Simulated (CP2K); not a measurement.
**[CH3BCl3]− (SMILES ClC[BH-](Cl)Cl) at PM6**

Aim: the vertical singlet–triplet gap of [CH3BCl3]− at PM6, from 2 runs. 

The results are computed with CP2K 2026.2.

## (1) The structure to begin with

The species is [CH3BCl3]− (8 atoms), meant as a singlet with charge -1. SMILES: `ClC[BH-](Cl)Cl`. Geometry: relaxed at GFN2-xTB. This is one conformer, not always the lowest.

Bond lengths: Cl1–C2 1.781 Å, C2–B3 1.630 Å, B3–Cl4 1.855 Å, B3–Cl5 1.869 Å, C2–H6 1.093 Å, C2–H7 1.092 Å, B3–H8 1.191 Å. Some angles: Cl1–C2–B3 113.3°, C2–B3–Cl4 109.9°, C2–B3–Cl5 104.8°, Cl4–B3–Cl5 108.8°, Cl1–C2–H6 105.2°, Cl1–C2–H7 105.4°, B3–C2–H6 111.4°, B3–C2–H7 112.9°, C2–B3–H8 115.2°, Cl4–B3–H8 109.4°.

## (2) Energy and gradient at PM6

molecule.xyz reads:

```xyz
8

Cl    -0.297060    -1.195840     1.867730
C      0.493430    -0.173010     0.642350
B     -0.504190     0.266780    -0.569500
Cl    -0.752910    -1.158560    -1.731070
Cl     0.409000     1.625380    -1.471190
H      0.861310     0.697410     1.190790
H      1.355180    -0.747880     0.296400
H     -1.564770     0.685730    -0.225510
```

qs.inp reads:

```
&FORCE_EVAL
   METHOD Quickstep
   &DFT
      CHARGE -1
      &QS
         METHOD PM6
         EPS_DEFAULT 1.0E-10
         &SE
            &COULOMB
               CUTOFF [angstrom] 50
               RC_RANGE [angstrom] 0
            &END
            &EXCHANGE
               CUTOFF [angstrom] 50
               RC_RANGE [angstrom] 0
            &END
         &END
      &END
      &POISSON
         PERIODIC NONE
         POISSON_SOLVER ANALYTIC
      &END
      &SCF
         SCF_GUESS ATOMIC
         EPS_SCF 1.0E-06
         MAX_SCF 30
         &OT
            MINIMIZER DIIS
            PRECONDITIONER FULL_ALL
         &END
         &OUTER_SCF
            EPS_SCF 1.0E-06
            MAX_SCF 5
         &END
      &END
      ! extra output
      &PRINT
         &MOMENTS
            PERIODIC F
            REFERENCE COM
            MAX_MOMENT 1
         &END
         &MO_CUBES
            NLUMO 1
            NHOMO -1
            WRITE_CUBE F
         &END
         &HIRSHFELD OFF
         &END
      &END
   &END
   ! structure
   &SUBSYS
      ! vacuum box
      &CELL
         ABC 14.9 14.8 15.6
         PERIODIC NONE
      &END
      &TOPOLOGY
         COORD_FILE_NAME molecule.xyz
         COORD_FILE_FORMAT XYZ
         &CENTER_COORDINATES
         &END
      &END
   &END
   ! extra output
   &PRINT
      &FORCES ON
      &END
   &END
&END

&GLOBAL
   PROJECT qs
   RUN_TYPE ENERGY_FORCE
   PRINT_LEVEL MEDIUM
&END
```

The run is started by

```sh
OMP_NUM_THREADS=1 cp2k.psmp -i qs.inp > qs.out 2>&1
```

Log, shortened:

```text
CP2K| version string:                                       CP2K version 2026.2
[...]
 GLOBAL| Method name                                                        CP2K
[...]
 GLOBAL| Run type                                                   ENERGY_FORCE
[...]
                             - Atoms:                                          8
[...]
                             - Spherical basis functions:                     38
[...]
 Number of electrons:                                                         32
[...]
     1 OT DIIS     0.15E+00    0.0     0.21675242       -32.1748914807 -3.22E+01
[...]
     6 OT DIIS     0.15E+00    0.0     0.00000038       -36.2867173998 -2.10E-10
  *** SCF run converged in     6 steps ***
  Core-core repulsion energy [eV]:                           1927.64118918698978
  Core Hamiltonian energy [eV]:                             -1583.74580874509934
  Two-electron integral energy [eV]:                        -2662.61435300223275
  Electronic energy [eV]:                                   -2915.05298524621548
  Total energy [eV]:                                         -987.41179605922594
  Atomic reference energy [eV]:                               981.05171065250761
  Heat of formation [kcal/mol]:                              -146.66706535699495
[...]
 SE_DIPOLE| Moment [Debye]         -1.21718444       0.46297173      -2.35397114
 SE_DIPOLE| Derivative [a.u.]       0.00000000       0.00000000       0.00000000
 *** WARNING in qs_scf_post_se.F:140 :: Printing of MO cube files not ***
 *** implemented for Semi-Empirical method.                           ***
 ENERGY| Total FORCE_EVAL ( QS ) energy [hartree]            -36.286717399782304
 FORCES| Atomic forces [hartree/bohr]
 FORCES|   Atom     x               y               z               |f|
 FORCES|      1 -1.15415743E-02 -7.83810864E-03  8.72229316E-03   1.64536404E-02
 FORCES|      2  5.34559449E-03  6.25759105E-03 -1.16756220E-02   1.42847113E-02
 FORCES|      3  2.35640649E-03 -4.38813246E-03  1.68461143E-02   1.75670124E-02
 FORCES|      4  2.69931099E-03 -1.83664280E-04 -3.53149792E-03   4.44876274E-03
 FORCES|      5  2.92810481E-03  1.81389404E-04 -3.28124566E-03   4.40150804E-03
 FORCES|      6 -2.83496368E-04  5.82176782E-03 -2.25131618E-03   6.24834181E-03
 FORCES|      7  1.52400608E-03 -3.07624633E-04 -6.07411396E-03   6.26993524E-03
 FORCES|      8 -3.02835220E-03  4.56781742E-04  1.24538832E-03   3.30613954E-03
 FORCES| Sum    -3.33066907E-16  2.22044605E-16 -7.59808882E-16
 FORCES| Total atomic force                                       8.58805513E-16
[...]
```

Run time: 1.4 s. Hardware: 1 thread of Intel Xeon 6975P-C (Granite Rapids), shared host; peak memory 0.18 GiB.

## (3) The triplet at the same level

molecule.xyz is that of step 2.

mol.inp reads:

```
&GLOBAL
   PROJECT mol
   RUN_TYPE ENERGY_FORCE
   PRINT_LEVEL MEDIUM
&END

&FORCE_EVAL
   METHOD QS
   &DFT
      CHARGE -1
      MULTIPLICITY 3
      UKS T
      &QS
         METHOD PM6
         EPS_DEFAULT 1.0E-10
         &SE
            &COULOMB
               CUTOFF [angstrom] 50
               RC_RANGE [angstrom] 0
            &END
            &EXCHANGE
               CUTOFF [angstrom] 50
               RC_RANGE [angstrom] 0
            &END
         &END
      &END
      &POISSON
         PERIODIC NONE
         POISSON_SOLVER ANALYTIC
      &END
      &SCF
         SCF_GUESS ATOMIC
         EPS_SCF 1.0E-06
         MAX_SCF 50
         &OT
            MINIMIZER CG
            PRECONDITIONER FULL_ALL
         &END
         &OUTER_SCF
            EPS_SCF 1.0E-06
            MAX_SCF 10
         &END
      &END
      &PRINT
         &MOMENTS
            PERIODIC F
            REFERENCE COM
            MAX_MOMENT 1
         &END
         &MO_CUBES
            NLUMO 5
            NHOMO -1
            WRITE_CUBE F
         &END
         &HIRSHFELD OFF
         &END
      &END
   &END
   &SUBSYS
      &CELL
         ABC 14.9 14.8 15.6
         PERIODIC NONE
      &END
      &TOPOLOGY
         COORD_FILE_NAME molecule.xyz
         COORD_FILE_FORMAT XYZ
         &CENTER_COORDINATES
         &END
      &END
   &END
   &PRINT
      &FORCES ON
      &END
   &END
&END
```

The run is started by

```sh
OMP_NUM_THREADS=1 cp2k.psmp mol.inp > mol.out
```

Log, shortened:

```text
CP2K| version string:                                       CP2K version 2026.2
[...]
 GLOBAL| Method name                                                        CP2K
[...]
 GLOBAL| Run type                                                   ENERGY_FORCE
[...]
                             - Atoms:                                          8
[...]
                             - Spherical basis functions:                     38
[...]
 Number of electrons:                                                         17
[...]
     1 OT CG       0.15E+00    0.0     0.11024564       -32.2911537529 -3.23E+01
[...]
    13 OT CG       0.10E+01    0.0     0.00000054       -36.1345786427 -8.47E-10
  *** SCF run converged in    13 steps ***
  Core-core repulsion energy [eV]:                           1927.64118918698978
  Core Hamiltonian energy [eV]:                             -1567.96772726372728
  Two-electron integral energy [eV]:                        -2685.89070372700689
  Electronic energy [eV]:                                   -2910.91307912723050
  Total energy [eV]:                                         -983.27188994024095
  Atomic reference energy [eV]:                               981.05171065250761
  Heat of formation [kcal/mol]:                               -51.19855471661887
[...]
 *** WARNING in qs_scf_post_se.F:140 :: Printing of MO cube files not ***
 *** implemented for Semi-Empirical method.                           ***
 ENERGY| Total FORCE_EVAL ( QS ) energy [hartree]            -36.134578642894951
 FORCES| Atomic forces [hartree/bohr]
 FORCES|   Atom     x               y               z               |f|
 FORCES|      1 -1.29482155E-02 -1.35322210E-02  1.72504401E-02   2.54628155E-02
 FORCES|      2 -5.06261203E-03  1.16162588E-02 -3.68751227E-03   1.31971685E-02
 FORCES|      3  5.22903881E-02 -7.76763642E-03 -2.17840089E-02   5.71766028E-02
 FORCES|      4 -5.20621228E-03  4.19936065E-03  4.52690080E-03   8.07663959E-03
 FORCES|      5 -1.22658037E-02 -3.81835976E-03  5.81783338E-03   1.41023756E-02
 FORCES|      6 -1.49336905E-03  6.31136572E-03 -2.58662820E-03   6.98241605E-03
 FORCES|      7 -2.12952215E-03 -6.11087785E-04 -1.01543903E-02   1.03932640E-02
 FORCES|      8 -1.31846534E-02  3.60231984E-03  1.06173654E-02   1.73072310E-02
 FORCES| Sum     5.55111512E-17 -9.15933995E-16  1.63410951E-15
 FORCES| Total atomic force                                       1.87412125E-15
[...]
```

Run time: 2.4 s. Hardware: 1 thread of Intel Xeon 6975P-C (Granite Rapids), shared host; peak memory 0.19 GiB.

## (4) Summary of results

At PM6:

| quantity | value |
| --- | --- |
| singlet: total energy | -36.28672 Eh |
| singlet: heat of formation at this unrelaxed shape | -146.7 kcal/mol |
| singlet: largest force on an atom | 0.903 eV/Å |
| triplet: total energy | -36.13458 Eh |
| triplet: heat of formation at this unrelaxed shape | -51.2 kcal/mol |
| triplet: largest force on an atom | 2.940 eV/Å |
| vertical energy of the triplet above the singlet | 4.140 eV |

At this shape the triplet lies 4.14 eV (399 kJ/mol) above the singlet. For an anion a state so high probably lies above electron detachment. The largest force (singlet) is 0.90 eV/Å: the shape isn't a stationary point for this species at this level.
